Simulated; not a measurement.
# YbPtO2 (delafossite): one cell under locks on the spin (series 2), part 2 of 3

What does it cost to force the spins of YbPtO2 (delafossite) into other sizes and orders? Cell and atoms stay fixed. This structure was made by substitution into a known type, so it needn't be the compound's stable form.

DFT PBEsol+U (U_eff = 7 eV on Pt d), plane waves, PAW, no spin–orbit coupling unless a run says so.

**3. Site moments held (series factor 0.6; the input gives the size)**

The input, input.yaml:

```yaml
crystal:
  lattice:
    - [1.66492262, -0.96124353, 12.57208896]
    - [-1.66492262, -0.96124353, 12.57208896]
    - [0.0, -3.8449741, 12.57208896]
  atoms:
    - { symbol: Pt, position: [0.0, 0.0, 0.0], spin: 1.2 }
    - { symbol: Yb, position: [0.5, 0.5, 0.75] }
    - { symbol: O, position: [0.1066, 0.1066, 0.9467] }
    - { symbol: O, position: [0.8934, 0.8934, 0.5533] }
    - { symbol: Pt, position: [0.0, 0.0, 0.5], spin: 1.2 }
    - { symbol: Yb, position: [0.5, 0.5, 0.25] }
    - { symbol: O, position: [0.1066, 0.1066, 0.4467] }
    - { symbol: O, position: [0.8934, 0.8934, 0.0533] }
basis:
  ecutwfc: 420
  ecutrho_ratio: 4
kpoints:
  mp_grid: { grid: [7, 7, 7] }
hamiltonian:
  xc: pbesol
  hubbard:
    sites: [{ site: 0, l: d, u_eff: 7.0 }, { site: 4, l: d, u_eff: 7.0 }]
scf:
  occupations: { method: gaussian, width: 0.05 }
  lower_state_search: "off"
  max_iter: 150
output:
  forces: true
  stress: true
  eigenvalues: true
  populations: true
  hubbard: { sites: [{ site: 0, l: d }, { site: 4, l: d }] }
magnetization:
  spin_polarized: true
  spin_locking: { lock_spins: true }
```

The lock stays on to the end, so the result is a constrained state unless its moments die out.

Launch:

```
$ dft run input.yaml --threads 4 --pin off --max-ram 6144MiB --backend cpu --events-out ev --progress --plain --runs-dir out
```

Output:

```text
Warning: output.stress: scf.convergence.dr2_threshold = 1e-7 eV (the SCF's general default) is looser than the 8e-10 eV advised for a printed stress (1e-10 eV for each atom of the cell: 8). What an SCF threshold leaves in a stress goes as its square root, and in the free energy as the threshold itself, and one threshold admits the most on a small cell: of the crystals measured, under no hybrid functional and no lock of the moments, on runs that ended without the residual-converged pass, on stresses that held no estimate of that error, the worst erred by over 100 MPa in a component at 1e-7 eV an atom and by under 5 at 1e-10. Set scf.convergence.dr2_threshold to 8e-10 eV or tighter. The threshold is an SCF's pass mark: one that does not reach it within its budget of iterations ends unconverged, or closes short of it on a stop that the run arms, and scf.convergence.dr2_threshold's page says what that costs each kind of run
Warning: output.stress: the lock of the moments that magnetization.spin_locking holds to the close lets an SCF meet its threshold on dr2 anywhere within the lock's freeze window, and the stress can move with the moments there: no threshold on dr2 bounds that. The window is the square root of the freeze energy over magnetization.spin_locking.lambda. Set magnetization.spin_locking.freeze_energy_tol to 1e-7 of magnetization.spin_locking.lambda or tighter (1e-7 eV at magnetization.spin_locking.lambda's default), and hold the SCF's own gates tight with it: the threshold on dr2 and, on a non-collinear run, whose gate on the magnetisation can be let go, scf.convergence.magnetization_residual_energy_tol, under 2e-7 eV over the cell's volume in cubic angstroms (a run under these bars is not thereby shown to hold its stress)
Warning: RAYON_NUM_THREADS=4 ignored (pool sized by the plan → 4); use --threads N
basis.fft_grid_basis auto: the FFT boxes are laid along the combinations [[1, 0, -1], [0, 1, -1], [1, 1, -1]] of the cell's own vectors, 3.330, 3.330 and 12.718 Å long. The dense box has 24×24×90 points. Along the cell's own vectors, as sized, it would have 90×90×90, 14.06 times as many. Of the 24 symmetry operations that the crystal satisfies within crystal.symmetry.tolerance (time reversal apart; of a slab, those that keep its plane) the dense box along the cell's own vectors carries 24, and the one as laid loses 16 of those. basis.fft_grid_basis: typed keeps the cell's own vectors: state it where this run's energies or levels are differenced outside the engine with another run's, or held beside a run that keeps those vectors.
Pt: projections on atomic orbitals take those of the free atom [Kr 4d10 4f14] 5s2 5p6 5d9 6s1, of charge +0.00 (hamiltonian.pseudopotentials.projection_atoms); the dataset's partial waves leave at most 9.1e-5 of an orbital's norm unspanned inside its sphere
Yb: projections on atomic orbitals take those of the free atom [Kr 4d10] 4f14 5s2 5p6 5d0 6s2, of charge +0.00 (hamiltonian.pseudopotentials.projection_atoms); the dataset's partial waves leave at most 1.5e-4 of an orbital's norm unspanned inside its sphere
O: projections on atomic orbitals take those of the free atom [He] 2s2 2p4, of charge +0.00 (hamiltonian.pseudopotentials.projection_atoms); the dataset's partial waves leave at most 1.9e-8 of an orbital's norm unspanned inside its sphere
Engine: dft, aarch64-unknown-linux-gnu
Pseudopotentials: kind: paw
Pseudopotential: Pt, paw, valence charge 18, recommended cutoff 420 eV (normal), Pt.paw
Pseudopotential: Yb, paw, valence charge 24, recommended cutoff 420 eV (normal), Yb.paw
Pseudopotential: O, paw, valence charge 6, recommended cutoff 420 eV (normal), O.paw
Functional definition: PBEsol
  exchange = pbesol_x
  correlation = pbesol_c
Crystal: 8 atoms, lattice volume = 120.722 Å³
Basis set: ecut = 420 eV, 2395 PW (Γ), FFT grids on a1−a3, a2−a3, a1+a2−a3, exchange–correlation on 48×48×180 points (8 copies of the dense FFT grid, shifted against one another)
Bands: 67, of which v1, the nominal top of the filled ones, is band 54 counted from 1 (53 counted from 0)
Symmetry: 24 space group operations
Space group: R-3m (ITA 166), of the structure as read, at distance tolerance 4.9e-5 Å
Magnetic group: BNS 166.97 (UNI 1327), of the structure as read, at distance tolerance 4.9e-5 Å
k-points: 44 of 343
Non-local potential: Pt, projectors of the file, l = 0: 3, l = 1: 2, l = 2: 2, l = 3: 1
Non-local potential: Yb, projectors of the file, l = 0: 3, l = 1: 2, l = 2: 2, l = 3: 3
Non-local potential: O, projectors of the file, l = 0: 2, l = 1: 2, l = 2: 1
PAW form: soft (Blöchl's): semilocal exchange-correlation on the pseudo side does not see the compensation charge
PAW frozen core: Pt, regenerated for the run's functional, and the local potential with it (the file was generated under x = pbe(κ = 0.804, μ = 0.2195149727645171), c = pbe(β = 0.06672455060314922))
PAW frozen core: Yb, regenerated for the run's functional, and the local potential with it (the file was generated under x = pbe(κ = 0.804, μ = 0.2195149727645171), c = pbe(β = 0.06672455060314922))
PAW frozen core: O, regenerated for the run's functional, and the local potential with it (the file was generated under x = pbe(κ = 0.804, μ = 0.2195149727645171), c = pbe(β = 0.06672455060314922))
PAW one-centre angular grid: Pt, 590 points (default); XC on 64 Gauss nodes
PAW one-centre angular grid: Yb, 590 points (default); XC on 64 Gauss nodes
PAW one-centre angular grid: O, 110 points (default); XC on 64 Gauss nodes
Initial density: superposition of atomic densities (chi_scale 0.1, normalization cell, long waves kept whole (reshape's long-wave potential 1.26 eV rms))
Starting moments: Σ|m| = 2.4 μB on 2 of 8 sites
Initial wavefunctions: pseudopotential atomic-orbital guess
Functional: x = pbesol(κ = 0.804, μ = 0.12345679012345678), c = pbesol(β = 0.046)
SCF iter   1: F=-53009.340840 eV  HF=-54414.234868 eV  |F-HF|=1.40e3  |Δ(HF+E_count)|=         —  Δρ=4.45e-1 (↑4.28e-1 ↓4.45e-1)  dr2=1.18e3  dr2_m=1.21e0  M=0.388 μB ∫|m|=0.423 μB  β_m=0.30  ethr=3.10e-3  ⟨swp⟩=6.7  Hψ=25965  notcnv=0
preconditioner: auto → Kerker (q_TF=auto, 2.678 Å⁻¹)  [metal: Δε(μ)=0.001 eV  Ē_g=12.634 eV  σ=0.050 eV  W_gap=0.01  n_scr=46 (ndim 8)  ℏωp=31.7 eV  f_vac=0.000  D(μ)=87.12/eV (n_scr^D=3026)]
spin=Collinear: Kerker preconditioning applied to the charge; magnetization (m = ρ↑ − ρ↓) channel mixes plain (no charge-response kernel on spin).
SCF iter   2: F=-54091.942758 eV  HF=-54503.344214 eV  |F-HF|=4.11e2  |Δ(HF+E_count)|=    8.91e1  Δρ=1.98e-1 (↑1.85e-1 ↓1.98e-1)  dr2=1.23e2  dr2_m=5.29e-1  M=3.001 μB ∫|m|=3.119 μB  β_m=0.25  ethr=3.10e-3  ⟨swp⟩=5.3  Hψ=22755  notcnv=0  defer=93
SCF iter   3: F=-54252.575878 eV  HF=-54397.274044 eV  |F-HF|=1.45e2  |Δ(HF+E_count)|=    1.06e2  Δρ=1.36e-1 (↑1.26e-1 ↓1.36e-1)  dr2=5.51e1  dr2_m=6.97e-1  M=3.745 μB ∫|m|=3.850 μB  β_m=0.62  ethr=3.10e-3  ⟨swp⟩=4.0  Hψ=16463  notcnv=0  defer=623
SCF iter   4: F=-53916.484618 eV  HF=-54381.534245 eV  |F-HF|=4.65e2  |Δ(HF+E_count)|=    1.57e1  Δρ=2.64e-1 (↑2.05e-1 ↓2.64e-1)  dr2=3.38e2  dr2_m=1.61e0  M=1.333 μB ∫|m|=1.699 μB  β_m=0.47  ethr=3.10e-3  ⟨swp⟩=8.4  Hψ=20359  notcnv=0  defer=590  recentre
SCF iter   5: F=-54337.962497 eV  HF=-54364.057160 eV  |F-HF|=2.61e1  |Δ(HF+E_count)|=    1.75e1  Δρ=7.98e-2 (↑6.87e-2 ↓7.98e-2)  dr2=1.97e1  dr2_m=2.56e-1  M=3.999 μB ∫|m|=4.145 μB  β_m=0.54  ethr=3.10e-3  ⟨swp⟩=5.0  Hψ=16582  notcnv=0  defer=246
SCF iter   6: F=-54330.846592 eV  HF=-54366.545760 eV  |F-HF|=3.57e1  |Δ(HF+E_count)|=    2.49e0  Δρ=8.87e-2 (↑6.21e-2 ↓8.87e-2)  dr2=2.53e1  dr2_m=3.39e-1  M=3.939 μB ∫|m|=4.095 μB  β_m=0.77  ethr=3.10e-3  ⟨swp⟩=2.3  Hψ=8171  notcnv=0  defer=576
SCF iter   7: F=-54340.055927 eV  HF=-54363.530763 eV  |F-HF|=2.35e1  |Δ(HF+E_count)|=    3.01e0  Δρ=6.56e-2 (↑5.49e-2 ↓6.56e-2)  dr2=1.92e1  dr2_m=9.36e-2  M=4.000 μB ∫|m|=4.111 μB  β_m=0.79  ethr=3.10e-3  ⟨swp⟩=2.9  Hψ=10978  notcnv=0  defer=539
SCF iter   8: F=-54349.821099 eV  HF=-54361.393884 eV  |F-HF|=1.16e1  |Δ(HF+E_count)|=    2.14e0  Δρ=4.65e-2 (↑4.65e-2 ↓3.71e-2)  dr2=9.87e0  dr2_m=5.67e-2  M=4.000 μB ∫|m|=4.101 μB  β_m=0.73  ethr=3.10e-3  ⟨swp⟩=2.8  Hψ=9475  notcnv=0  defer=546
SCF iter   9: F=-54350.809296 eV  HF=-54361.368544 eV  |F-HF|=1.06e1  |Δ(HF+E_count)|=   2.53e-2  Δρ=4.25e-2 (↑4.25e-2 ↓3.64e-2)  dr2=8.51e0  dr2_m=3.76e-2  M=4.000 μB ∫|m|=4.102 μB  β_m=0.86  ethr=3.10e-3  ⟨swp⟩=1.3  Hψ=6947  notcnv=0  defer=542
SCF iter  10: F=-54361.183617 eV  HF=-54361.148689 eV  |F-HF|=3.49e-2  |Δ(HF+E_count)|=   2.20e-1  Δρ=3.33e-2 (↑2.85e-2 ↓3.33e-2)  dr2=2.91e-1  dr2_m=9.74e-1  M=3.991 μB ∫|m|=4.157 μB  β_m=0.93  ethr=3.10e-3  ⟨swp⟩=2.5  Hψ=6842  notcnv=0  defer=542
[... 20 lines left out ...]
Constraint outer step 1 at iter 30: max|Δm| = 4.63e-1 μB  λ_eff = 1.000 eV/μB²  [c0 t0: gradient δμ = -9.264e-1 eV/μB]
[... 12 lines left out ...]
Constraint outer step 2 at iter 41: max|Δm| = 3.01e-1 μB  λ_eff = 1.000 eV/μB²  [c0 t0: secant δμ = -1.722e0 eV/μB]
[... 21 lines left out ...]
Constraint outer step 3 at iter 61: max|Δm| = 2.11e-2 μB  λ_eff = 1.000 eV/μB²  [c0 t0: secant δμ = -1.299e-1 eV/μB]
[... 5 lines left out ...]
SCF iter  66: F=-54360.174995 eV  HF=-54360.176874 eV  |F-HF|=1.88e-3  |Δ(HF+E_count)|=   5.77e-2  Δρ=9.53e-4 (↑3.53e-4 ↓9.53e-4)  dr2=2.24e-3  dr2_m=4.06e-4  M=4.000 μB ∫|m|=5.218 μB  β_m=0.13  ethr=2.38e-6  ⟨swp⟩=2.0  Hψ=7723  notcnv=0  defer=526
SCF iter  67: F=-54360.137379 eV  HF=-54360.138662 eV  |F-HF|=1.28e-3  |Δ(HF+E_count)|=   3.82e-2  Δρ=5.34e-4 (↑1.24e-4 ↓5.34e-4)  dr2=1.16e-3  dr2_m=7.91e-5  M=4.000 μB ∫|m|=5.215 μB  β_m=0.12  ethr=2.07e-6  ⟨swp⟩=1.5  Hψ=6114  notcnv=0  defer=526
SCF iter  68: F=-54360.130809 eV  HF=-54360.131054 eV  |F-HF|=2.45e-4  |Δ(HF+E_count)|=   7.61e-3  Δρ=1.17e-4 (↑1.17e-4 ↓1.14e-4)  dr2=1.36e-4  dr2_m=5.24e-6  M=4.000 μB ∫|m|=5.216 μB  β_m=0.26  ethr=1.07e-6  ⟨swp⟩=1.5  Hψ=6166  notcnv=0  defer=526
SCF iter  69: F=-54360.139706 eV  HF=-54360.139788 eV  |F-HF|=8.22e-5  |Δ(HF+E_count)|=   8.73e-3  Δρ=2.70e-4 (↑9.37e-5 ↓2.70e-4)  dr2=1.26e-4  dr2_m=1.14e-5  M=4.000 μB ∫|m|=5.218 μB  β_m=0.63  ethr=1.26e-7  ⟨swp⟩=2.0  Hψ=8512  notcnv=0  defer=526
SCF iter  70: F=-54360.141281 eV  HF=-54360.141300 eV  |F-HF|=1.82e-5  |Δ(HF+E_count)|=   1.51e-3  Δρ=6.46e-5 (↑5.13e-5 ↓6.46e-5)  dr2=2.10e-5  dr2_m=3.69e-7  M=4.000 μB ∫|m|=5.218 μB  β_m=0.60  ethr=1.17e-7  ⟨swp⟩=1.1  Hψ=5386  notcnv=0  defer=526
SCF iter  71: F=-54360.141301 eV  HF=-54360.141365 eV  |F-HF|=6.37e-5  |Δ(HF+E_count)|=   6.55e-5  Δρ=1.84e-4 (↑1.33e-5 ↓1.84e-4)  dr2=6.21e-5  dr2_m=9.33e-6  M=4.000 μB ∫|m|=5.217 μB  β_m=0.80  ethr=1.95e-8  ⟨swp⟩=2.1  Hψ=8842  notcnv=0  defer=526  recentre
SCF iter  72: F=-54360.141157 eV  HF=-54360.141243 eV  |F-HF|=8.59e-5  |Δ(HF+E_count)|=   1.22e-4  Δρ=1.98e-4 (↑1.08e-5 ↓1.98e-4)  dr2=7.07e-5  dr2_m=1.06e-5  M=4.000 μB ∫|m|=5.217 μB  β_m=0.60  ethr=1.95e-8  ⟨swp⟩=1.2  Hψ=5436  notcnv=0  defer=526
SCF iter  73: F=-54360.141289 eV  HF=-54360.141295 eV  |F-HF|=5.85e-6  |Δ(HF+E_count)|=   5.20e-5  Δρ=5.29e-5 (↑8.30e-6 ↓5.29e-5)  dr2=5.39e-6  dr2_m=8.45e-7  M=4.000 μB ∫|m|=5.218 μB  β_m=0.80  ethr=1.95e-8  ⟨swp⟩=1.2  Hψ=5628  notcnv=0  defer=526
SCF iter  74: F=-54360.141134 eV  HF=-54360.141134 eV  |F-HF|=1.28e-7  |Δ(HF+E_count)|=   1.61e-4  Δρ=3.41e-6 (↑1.83e-6 ↓3.41e-6)  dr2=3.87e-8  dr2_m=2.41e-9  M=4.000 μB ∫|m|=5.218 μB  β_m=0.90  ethr=9.26e-11  ⟨swp⟩=11.7  Hψ=33374  notcnv=0
SCF iter  75: F=-54360.141164 eV  HF=-54360.141164 eV  |F-HF|=6.46e-8  |Δ(HF+E_count)|=   3.00e-5  Δρ=5.25e-6 (↑7.40e-7 ↓5.25e-6)  dr2=4.39e-8  dr2_m=6.62e-9  M=4.000 μB ∫|m|=5.218 μB  ethr=3.58e-11  ⟨swp⟩=5.0  Hψ=21045  notcnv=0
SCF 1 converged in 75 iterations: F = -54360.141164 eV  dr2 = 4.39e-8
this state was not tested for a lower state beside it, because a magnetisation constraint still acts at the end of the SCF (magnetization_constraint; see scf.lower_state_search)
SCF converged after 75 iterations
Magnetization: 4.0000 μB (56.0000 up, 52.0000 down)
Absolute magnetization: 5.2330 μB (∫|ρ↑−ρ↓|, with the PAW one-centre terms)
Spin contamination: 0.3656 ħ² per cell (⟨S²⟩ above its minimum at these occupations)
Per-site moments (μB) at R_I (Å): [(1.198813622853444, 0.8292392726903997), (0.6731014970859691, 0.9204453093641517), (0.0882859775895548, 0.8292392726903997), (0.08828597758955416, 0.8292392726903997), (1.198813622853444, 0.8292392726903997), (0.6731014970859692, 0.9204453093641518), (0.08828597758955471, 0.8292392726904001), (0.08828597758955495, 0.8292392726904012)]
--- Magnetisation constraints (ε_frz = 1.0e-4 eV) ---
  site  kind      target   achieved (μB)  |Δ|max (μB)  g (eV/μB)  λ_eff  esc  ok   flags
  0     per_site  +1.2000  +1.1988        1.19e-3      -2.78e0    1.000  0    yes
  4     per_site  +1.2000  +1.1988        1.19e-3      -2.78e0    1.000  0    yes
Free energy (F): -54360.141164 eV
Harris-Foulkes:  -54360.141164 eV  (|F-HF|=6.46e-8)
Internal energy: -54360.132121 eV  (E = F + TS)
E sigma→0 (E₀):  -54360.136642 eV
Entropy (-TS):   -0.009043 eV (-1.130 meV/atom)
Fermi energy:    12.752030 eV
--- Per-component energies (eV) ---
  E_band       = -462.251302
  E_kinetic    = 2710.537987
  E_local      = -17400.269499  (includes V_loc(G=0)·N_el)
  E_nonlocal   = 1652.049874
  E_hartree    = 7233.555461
  E_xc         = -1144.252091
  E_vxc        = -1394.764499  (∫ρ·V_xc dr)
  E_hubbard    = 5.070115  (on-site DFT+U / exact-exchange correction)
  E_vhub       = -50.479676  (the Hubbard potential's part of the band-sum identity)
  E_paw        = -33681.458940  (= ΣΔE_a)
  E_vpaw       = -439.802640  (= ΣTr[D̂ρ^β])
  E_aug_tail   = 0.010171  (compensation charges beyond the density's cutoff)
  E_constr_dc  = -6.667488  (∫m·b dr)
  E_ewald      = -13738.348763
  E_core_change = 2.973502  (= ΣΔE_core)
  E_smearing   = -0.009043  (= −TS)
  E_closure    = 0.000061  (closes the sum)
  E_penalty    = 0.006535  (constraint; not in F)
  Σ components = -54360.141164   (vs F -54360.141164, Δ=0.00e0)
--- Forces (eV/Å), atoms counted from 1 ---
  atom   1  Pt     0.00000000     0.00000000     0.00000000
  atom   2  Yb     0.00000000    -0.00000000     0.00000000
  atom   3  O     -0.00000000    -0.00000000     0.52870970
  atom   4  O     -0.00000000     0.00000000    -0.52870970
  atom   5  Pt    -0.00000000     0.00000000    -0.00000000
  atom   6  Yb     0.00000000    -0.00000000    -0.00000000
  atom   7  O     -0.00000000    -0.00000000     0.52870970
  atom   8  O      0.00000000     0.00000000    -0.52870970
  max |Σ_I F_I| component: 9.25e-18 eV/Å
--- Stress (GPa, compression-positive) ---
        0.812304      -0.000000       0.000000
        0.000000       0.812304       0.000000
        0.000000       0.000000      -2.856478
  P = ⅓ Tr σ = -0.4106 GPa (-4.106 kbar)
--- Band table (eV; the first three rows and the last of 88) ---
  k-point 0 ↑: bands = ["-87.7283", "-87.7282", "-42.5226", "-42.5226", "-41.5330", "-41.5330", "-41.5330", "-41.5330", "-38.5077", "-38.5067", "-11.1158", "-11.0781", "-10.3497", "-10.3497", "-10.3494", "-10.3494", "-6.2637", "-5.7545", "-5.0634", "-4.4480", "3.7788", "4.5016", "5.3099", "5.3099", "5.3954", "5.3954", "5.6681", "5.6681", "5.6685", "5.6685", "6.7912", "7.2642", "7.2977", "8.5205", "8.5205", "8.8697", "9.1720", "9.1720", "9.7255", "9.7255", "10.2585", "10.2585", "11.6507", "11.7599", "11.7682", "11.8424", "11.8424", "11.8561", "11.8561", "11.8586", "11.8586", "11.9527", "12.1905", "12.1905", "12.3437", "12.3437", "13.9142", "15.9520", "16.2945", "18.4404", "18.4863", "18.4863", "18.5235", "18.5747", "18.5747", "19.0075", "20.2836"]
  k-point 1 ↑: bands = ["-87.7278", "-87.7277", "-42.5221", "-42.5221", "-41.5395", "-41.5395", "-41.5347", "-41.5347", "-38.4979", "-38.4971", "-11.0343", "-11.0029", "-10.6448", "-10.6362", "-10.3883", "-10.3881", "-5.9827", "-5.4565", "-5.1956", "-4.5959", "3.9339", "4.4964", "5.1060", "5.1671", "5.2831", "5.3551", "5.5646", "5.5706", "5.8544", "5.8552", "7.2234", "7.3756", "7.5175", "8.6051", "8.6282", "8.9518", "9.2645", "9.2749", "9.6546", "9.7015", "10.0208", "10.2422", "11.6776", "11.7797", "11.7842", "11.8282", "11.8321", "11.8419", "11.8582", "11.8612", "11.8642", "11.9521", "12.0216", "12.1119", "12.1348", "12.2424", "14.3467", "15.6684", "17.0138", "17.8700", "18.0268", "18.6606", "18.9042", "18.9828", "19.0616", "19.1516", "20.4699"]
  k-point 2 ↑: bands = ["-87.7275", "-87.7275", "-42.5208", "-42.5208", "-41.5536", "-41.5535", "-41.5385", "-41.5384", "-38.4752", "-38.4749", "-11.2177", "-11.2097", "-10.8060", "-10.7947", "-10.4737", "-10.4736", "-5.6146", "-5.5079", "-4.8918", "-4.7710", "4.2323", "4.4755", "4.7174", "4.7537", "5.2201", "5.2627", "5.3118", "5.3290", "6.3116", "6.3121", "7.6875", "8.1659", "8.2811", "8.5537", "8.7697", "8.8452", "9.3030", "9.5766", "9.7139", "9.7986", "10.0013", "10.2077", "11.7123", "11.7593", "11.7658", "11.7704", "11.7805", "11.7907", "11.8433", "11.8541", "11.8660", "11.8668", "11.9329", "11.9628", "12.0460", "12.1144", "15.1087", "15.1976", "17.2146", "17.2680", "18.6361", "18.8947", "19.3516", "19.9454", "20.0110", "20.1454", "21.0557"]
  k-point 43 ↓: bands = ["-81.3895", "-81.3895", "-38.2333", "-38.2332", "-36.0646", "-36.0646", "-35.4717", "-35.4717", "-35.4717", "-35.4717", "-10.9180", "-10.9150", "-10.1624", "-10.1624", "-10.1624", "-10.1624", "-5.7465", "-5.6935", "-4.4236", "-4.3617", "6.2222", "6.4246", "8.2331", "8.3592", "8.3592", "8.4523", "8.4523", "8.5166", "9.5712", "9.5712", "9.7368", "9.7368", "9.9570", "10.0085", "10.0085", "10.0090", "10.0090", "10.0251", "12.1715", "12.1715", "12.2016", "12.2016", "12.2415", "12.2448", "12.2583", "12.2583", "12.2588", "12.2588", "12.3212", "12.3212", "12.6359", "12.6636", "13.1022", "13.1022", "13.2498", "13.2498", "16.5261", "16.7488", "17.9695", "18.2181", "18.5727", "18.5727", "18.6036", "18.6036", "19.8707", "20.1823", "21.1272"]
Occupation matrices written to <dir>
--- Löwdin populations: 8 sites ---
  site symbol       q [e]    m [muB]
     0     Pt     17.3250     1.1655
     1     Yb     23.4354     0.5677
     2      O      6.5380     0.1412
     3      O      6.5380     0.1412
     4     Pt     17.3250     1.1655
     5     Yb     23.4354     0.5677
     6      O      6.5380     0.1412
     7      O      6.5380     0.1412
  spilling = 0.003030 (of n_electrons = 108.000000)
--- Occupation matrices: 2 shells (run DFT+U table (all-electron-ortho-atomic); ε = 2.29e-3) ---
  Pt0 d_5D: site group D3d (-3m)
  Pt0 d_5D up     Tr n = 4.8975  λ = 0.914 0.995 0.995 0.996 0.996  [z2 1.00 A1g(1.00) | 4× xz 0.25 Eg(1.00)]
  Pt0 d_5D dn     Tr n = 3.7625  λ = 0.283 0.788 0.788 0.952 0.952  [z2 1.00 A1g(1.00) | 2× xz 0.48 Eg(1.00) | 2× x2-y2 0.48 Eg(1.00)]
  Pt4 d_5D: site group D3d (-3m)
  Pt4 d_5D up     Tr n = 4.8975  λ = 0.914 0.995 0.995 0.996 0.996  [z2 1.00 A1g(1.00) | 4× xz 0.25 Eg(1.00)]
  Pt4 d_5D dn     Tr n = 3.7625  λ = 0.283 0.788 0.788 0.952 0.952  [z2 1.00 A1g(1.00) | 2× xz 0.48 Eg(1.00) | 2× x2-y2 0.48 Eg(1.00)]
  Tr n, λ and their labels are of the run-group-symmetrised matrices; stabiliser: 24 of 48 elements of G0×{1,Θ} (closed), max defect 2.5e-15 at τ = 4.9e-4
```

Run time: 81 s. Hardware: 4 threads of Arm Neoverse V2, shared host; peak memory 1 GiB.

It ends with no gap, pressure -0.4 GPa, moments in spheres Pt 1.20; Yb 0.67; O 0.09 μB, largest force component 0.53 eV/Å, 24 symmetry operations imposed.

The shells' filling, with natural orbitals sorted by occupation:

```
         shell  channel  electrons  over 0.8  0.2 to 0.8  under 0.2
Pt 5d (atom 1)       up       4.90         5           0          0
Pt 5d (atom 1)     down       3.76         2           3          0
```

(Part 2 of 3 ends here.)
